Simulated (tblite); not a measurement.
# CH5BN2 (SMILES N#C[BH2-][NH3+]): GFN2-xTB

What is the energy change on altering one bond length of CH5BN2 at GFN2-xTB? 

The calculation is run with tblite 0.8.0.

26 further runs of the same task are left out: 26 set aside as unsound or not needed.

## (1) The structure to begin with

The species is CH5BN2 (9 atoms), meant as a singlet with charge 0. SMILES: `N#C[BH2-][NH3+]`. The coordinates come from a GFN2-xTB relaxation.

Bond lengths: N1–C2 1.150 Å, C2–B3 1.550 Å, B3–N4 1.653 Å, B3–H5 1.190 Å, B3–H6 1.190 Å, N4–H7 1.015 Å, N4–H8 1.015 Å, N4–H9 1.015 Å. Some angles: N1–C2–B3 178.1°, C2–B3–N4 104.3°, C2–B3–H5 111.9°, C2–B3–H6 111.9°, N4–B3–H5 106.9°, N4–B3–H6 106.9°, B3–N4–H7 108.8°, B3–N4–H8 108.7°, B3–N4–H9 109.5°, H5–B3–H6 114.2°.

## (2) Energy and gradient at GFN2-xTB

File job.py:

```python
"""GFN2-xTB energy and gradient with ASE"""
import json
import numpy as np
from ase import Atoms
from ase.units import Bohr
from tblite.ase import TBLite
from ase.units import kJ, mol as mol_
from ase.units import Debye

molecule = Atoms(["N", "C", "B", "N", "H", "H", "H", "H", "H"], positions=Bohr * np.array([
    [3.951455, -2.152190, -2.080059],
    [2.566248, -0.682134, -1.278456],
    [0.636668, 1.227415, -0.177124],
    [-1.751908, -0.547454, 0.771689],
    [-0.166164, 2.613737, -1.755877],
    [1.437836, 2.273530, 1.645536],
    [-1.113502, -1.787775, 2.089243],
    [-2.440865, -1.512083, -0.737220],
    [-3.119768, 0.566956, 1.522288],
]))
start = molecule.get_positions()

molecule.calc = TBLite(method="GFN2-xTB", accuracy=0.1, spin_polarization=1.0)
print(f"E: {molecule.get_potential_energy() / (kJ / mol_):.6f} kJ/mol")
print(f"Dipole: {np.linalg.norm(molecule.get_dipole_moment()) / Debye:.4f} D")
print("Charges:", np.round(molecule.get_charges(), 4))
print("Forces (eV/angstrom):")
for a, F in zip(molecule, molecule.get_forces()):
    print(f"{a.symbol:<2} {F[0]:11.6f} {F[1]:11.6f} {F[2]:11.6f}")
json.dump(dict(energy=molecule.get_potential_energy(), forces=molecule.get_forces().tolist(), dipole=molecule.get_dipole_moment().tolist(), charges=molecule.get_charges().tolist(),
               symbols=molecule.get_chemical_symbols(), start=start.tolist(), final=molecule.positions.tolist()), open("results.json", "w"))
```

Command:

```console
$ python job.py
```

Standard output:

```text
------------------------------------------------------------
  cycle        total energy    energy error   density error
------------------------------------------------------------
      1     -11.62070476221  -1.1811142E+01   2.1506924E-01
      2     -11.65578334215  -3.5078580E-02   1.3088792E-01
      3     -11.62888762705   2.6895715E-02   9.9293366E-02
      4     -11.71829378291  -8.9406156E-02   2.1036405E-02
      5     -11.71318515898   5.1086239E-03   1.9442701E-02
      6     -11.72143401886  -8.2488599E-03   5.9509224E-03
      7     -11.72186403550  -4.3001664E-04   1.2177634E-03
      8     -11.72188759072  -2.3555214E-05   4.0222393E-04
      9     -11.72188878584  -1.1951245E-06   1.5875260E-04
     10     -11.72188936116  -5.7532249E-07   1.8186946E-05
     11     -11.72188936531  -4.1424268E-09   4.3692678E-06
     12     -11.72188936536  -4.8160587E-11   2.3540485E-06
     13     -11.72188936547  -1.1722356E-10   4.7018893E-07
------------------------------------------------------------

 total:                                   0.005 sec
E: -30775.816295 kJ/mol
Dipole: 7.8437 D
Charges: [-0.2987  0.0102  0.1484 -0.2315 -0.1281 -0.1281  0.2103  0.2103  0.2073]
Forces (eV/angstrom):
N    -0.016592    0.019046    0.010306
C     0.016315   -0.018554   -0.010236
B     0.000994    0.002978   -0.000923
N    -0.003852    0.001837    0.000713
H     0.001357   -0.002321    0.002044
H    -0.000568   -0.001053   -0.001846
H    -0.000153   -0.000025    0.000101
H     0.000451   -0.000383   -0.000524
H     0.002046   -0.001525    0.000366
```

Wall time 0.2 s (1 thread of Intel Xeon at 2.70GHz, shared host).

## (3) The distorted shape

File input.xyz:

```xyz
9

N      2.452975    -1.433779    -1.299339
C      1.719955    -0.655859    -0.875149
B      0.698865     0.354631    -0.292349
N     -0.565115    -0.584589     0.209741
H      0.274025     1.088241    -1.127789
H      1.122825     0.908211     0.672161
H     -0.227285    -1.240939     0.906961
H     -0.929695    -1.095049    -0.588739
H     -1.650910     0.300020     0.805560
```

File calc.py:

```python
# GFN2-xTB energy and gradient
import json
import numpy as np
from tblite.interface import Calculator
from tblite.interface import symbols_to_numbers

symbols = list(map(str, np.loadtxt("input.xyz", skiprows=2, usecols=0, dtype=str, ndmin=1)))
numbers = np.array(symbols_to_numbers(symbols))
positions = np.loadtxt("input.xyz", skiprows=2, usecols=(1, 2, 3), ndmin=2) / 0.52917721

xtb = Calculator("GFN2-xTB", numbers, positions, charge=0, uhf=0)
xtb.set("verbosity", 0)
xtb.set("accuracy", 0.1)
xtb.add("spin-polarization", 1.0)
result = xtb.singlepoint()

print(f"Energy: {result.get('energy') * 2625.4996:.8f} kJ/mol")
eps = np.atleast_2d(result.get("orbital-energies")) * 27.211386
occ = np.atleast_2d(result.get("orbital-occupations"))
filled = occ.sum(axis=0) if eps.shape[0] == 1 else occ[0]
homo = np.nonzero(filled > 0.5)[0].max()
print(f"HOMO {eps[0, homo]:.4f} eV")
if homo + 1 < eps.shape[1]:
    print(f"LUMO {eps[0, homo + 1]:.4f} eV, gap {eps[0, homo + 1] - eps[0, homo]:.4f} eV")
mu = result.get("dipole") * 2.541746
print(f"dipole: {np.linalg.norm(mu):.4f} D, components " + " ".join(f"{c:.4f}" for c in mu))
q = result.get("charges")
g = result.get("gradient")
print("atom     charge      dE/dx        dE/dy        dE/dz   (Eh/bohr)")
for i, s in enumerate(symbols):
    print(f"{s:<2}{i + 1:<3} {q[i]:9.4f} {g[i, 0]:12.7f} {g[i, 1]:12.7f} {g[i, 2]:12.7f}")
print(f"gradient norm {np.linalg.norm(g):.6f} Eh/bohr")
out = {k: np.asarray(result.get(k)).tolist() for k in ("energy", "gradient", "charges", "dipole", "orbital-energies", "orbital-occupations")}
out.update(symbols=symbols, positions=(positions * 0.529177210903).tolist())
json.dump(out, open("results.json", "w"))
```

Command:

```console
$ python calc.py
```

Standard output:

```text
Energy: -30589.93157282 kJ/mol
HOMO -10.0373 eV
LUMO -8.4032 eV, gap 1.6341 eV
dipole: 7.3477 D, components -6.6382 -0.7723 3.0541
atom     charge      dE/dx        dE/dy        dE/dz   (Eh/bohr)
N 1     -0.2849    0.0005423   -0.0022198   -0.0004916
C 2      0.0220    0.0023066    0.0048008   -0.0005884
B 3      0.1476    0.0093503   -0.0001809   -0.0044102
N 4     -0.1894    0.0324694   -0.0485247   -0.0199327
H 5     -0.1237   -0.0013339    0.0002784    0.0002465
H 6     -0.1238   -0.0010148    0.0001922    0.0008876
H 7      0.1981    0.0070993   -0.0043473   -0.0042168
H 8      0.1981    0.0074421   -0.0044204   -0.0034653
H 9      0.1559   -0.0568614    0.0544217    0.0319708
gradient norm 0.106500 Eh/bohr
```

Wall time 0.19 s (1 thread of Intel Xeon at 2.70GHz, shared host).

## (4) What came out

At GFN2-xTB:

| quantity | value |
| --- | --- |
| first shape: total energy | -11.72189 Eh |
| first shape: dipole moment | 7.84 D |
| first shape: largest force on an atom | 0.027 eV/Å |
| distorted shape: total energy | -11.65109 Eh |
| distorted shape: dipole moment | 7.35 D |
| distorted shape: HOMO energy | -10.04 eV |
| distorted shape: LUMO energy | -8.40 eV |
| distorted shape: HOMO–LUMO gap | 1.63 eV |
| distorted shape: largest force on an atom | 4.368 eV/Å |
| energy change with the N4–H9 bond stretched from 1.015 to 1.522 Å | 1.927 eV |

In words: With the N4–H9 bond stretched from 1.015 to 1.522 Å the energy rises by 1.93 eV (186 kJ/mol).
